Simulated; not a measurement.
Write a Python script for the Python package of the program (0.2.0) that makes densities of the highest filled and lowest empty bands of CsHgCl₃, space group Pm-3m. Settings: r2SCAN, PAW, the default cutoff (500 eV here), 3×3×3 k-points, fixed occupations, D4 dispersion.

```xyz
5
Lattice="5.4400 0.0000 0.0000 0.0000 5.4400 0.0000 0.0000 0.0000 5.4400" Properties=species:S:1:pos:R:3 pbc="T T T"
Cs    0.0000    0.0000    0.0000
Hg    2.7200    2.7200    2.7200
Cl    0.0000    2.7200    2.7200
Cl    2.7200    0.0000    2.7200
Cl    2.7200    2.7200    0.0000
```

Script `cshgcl3.py`:
```python
# -*- coding: utf-8 -*-
'''Where the band-edge states of CsHgCl3 lie.'''

import itertools

import dft
from ase import Atoms
import numpy as np

atoms = Atoms(
    ['Cs', 'Hg', 'Cl', 'Cl', 'Cl'],
    scaled_positions=[
        (0.0, 0.0, 0.0),
        (0.5, 0.5, 0.5),
        (0.0, 0.5, 0.5),
        (0.5, 0.0, 0.5),
        (0.5, 0.5, 0.0),
    ],
    cell=[
        (5.44, 0.0, 0.0),
        (0.0, 5.44, 0.0),
        (0.0, 0.0, 5.44),
    ],
    pbc=True,
)
cshgcl3 = dft.Crystal.from_ase(atoms)

base = cshgcl3.calculation()
base = base.scf(tolerance=1e-08).functional('r2SCAN', dispersion='D4')
base = base.pseudopotentials('paw').kpoints(3)
base = base.occupations('fixed').band_densities([('v2', 'v1'), ('c1', 'c2')])
outcome = base.run(threads=1)
r = outcome.report
# share of each window within a sphere about each atom, summed on the grid
cell = np.asarray(outcome.lattice.cell_ang)
for names, window in zip([('v2', 'v1'), ('c1', 'c2')], outcome.band_densities().windows):
    density = window.outcome.density
    rho = density.channels[0].density_e_per_ang3
    axes = density.fft_grid_basis @ cell
    points = np.stack(np.meshgrid(*(np.arange(n) / n for n in rho.shape), indexing='ij'), axis=-1)
    print('bands', names, 'electrons', np.round(window.outcome.n_electrons, 3), 'peak', round(float(rho.max()), 3), 'e/A^3')
    for index, site in enumerate(outcome.lattice.sites):
        offset = points - np.asarray(site.position_ang) @ np.linalg.inv(axes)
        offset -= np.round(offset)
        distance = np.min([np.linalg.norm((offset + image) @ axes, axis=-1) for image in itertools.product((-1, 0, 1), repeat=3)], axis=0)
        print(f'   {index} {site.symbol:2s} {100 * rho[distance < 1.2].sum() / rho.sum():5.1f} % within 1.2 A')
```

```console
$ python cshgcl3.py
DeckWarning: basis.ecutwfc = 500 eV, auto-derived from the records' recommended cutoffs: set by Cs (their level for a meta-GGA)
bands ('v2', 'v1') electrons [4.] peak 0.366 e/A^3
   0 Cs   0.3 % within 1.2 A
   1 Hg   8.8 % within 1.2 A
   2 Cl  23.7 % within 1.2 A
   3 Cl  23.7 % within 1.2 A
   4 Cl  23.7 % within 1.2 A
bands ('c1', 'c2') electrons [4.] peak 0.973 e/A^3
   0 Cs   3.4 % within 1.2 A
   1 Hg  18.1 % within 1.2 A
   2 Cl   8.4 % within 1.2 A
   3 Cl   8.4 % within 1.2 A
   4 Cl   8.4 % within 1.2 A
```
(Warnings from the package without file and line.)

Notes:
- Spin-orbit coupling, which matters for elements this heavy, is left out.
- The structure is a deposited one; some such entries were measured under pressure or heat, so a shift against it needn't be the functional's error alone.
- The windows are summed over all k-points with every state counted as full, the empty ones too; where a window cuts a degenerate level its bands share the weight. Values near the nuclei depend on the potentials. Spheres that overlap count density twice, so shares are no populations.
- Finished in 4.7 s on 1 thread of Arm Neoverse V2 (shared host), peak memory 0.62 GiB.

(A comment or docstring line of the script was reworded after the run, the code is as it ran; lines on the test bed's own set-up are left out of the output.)
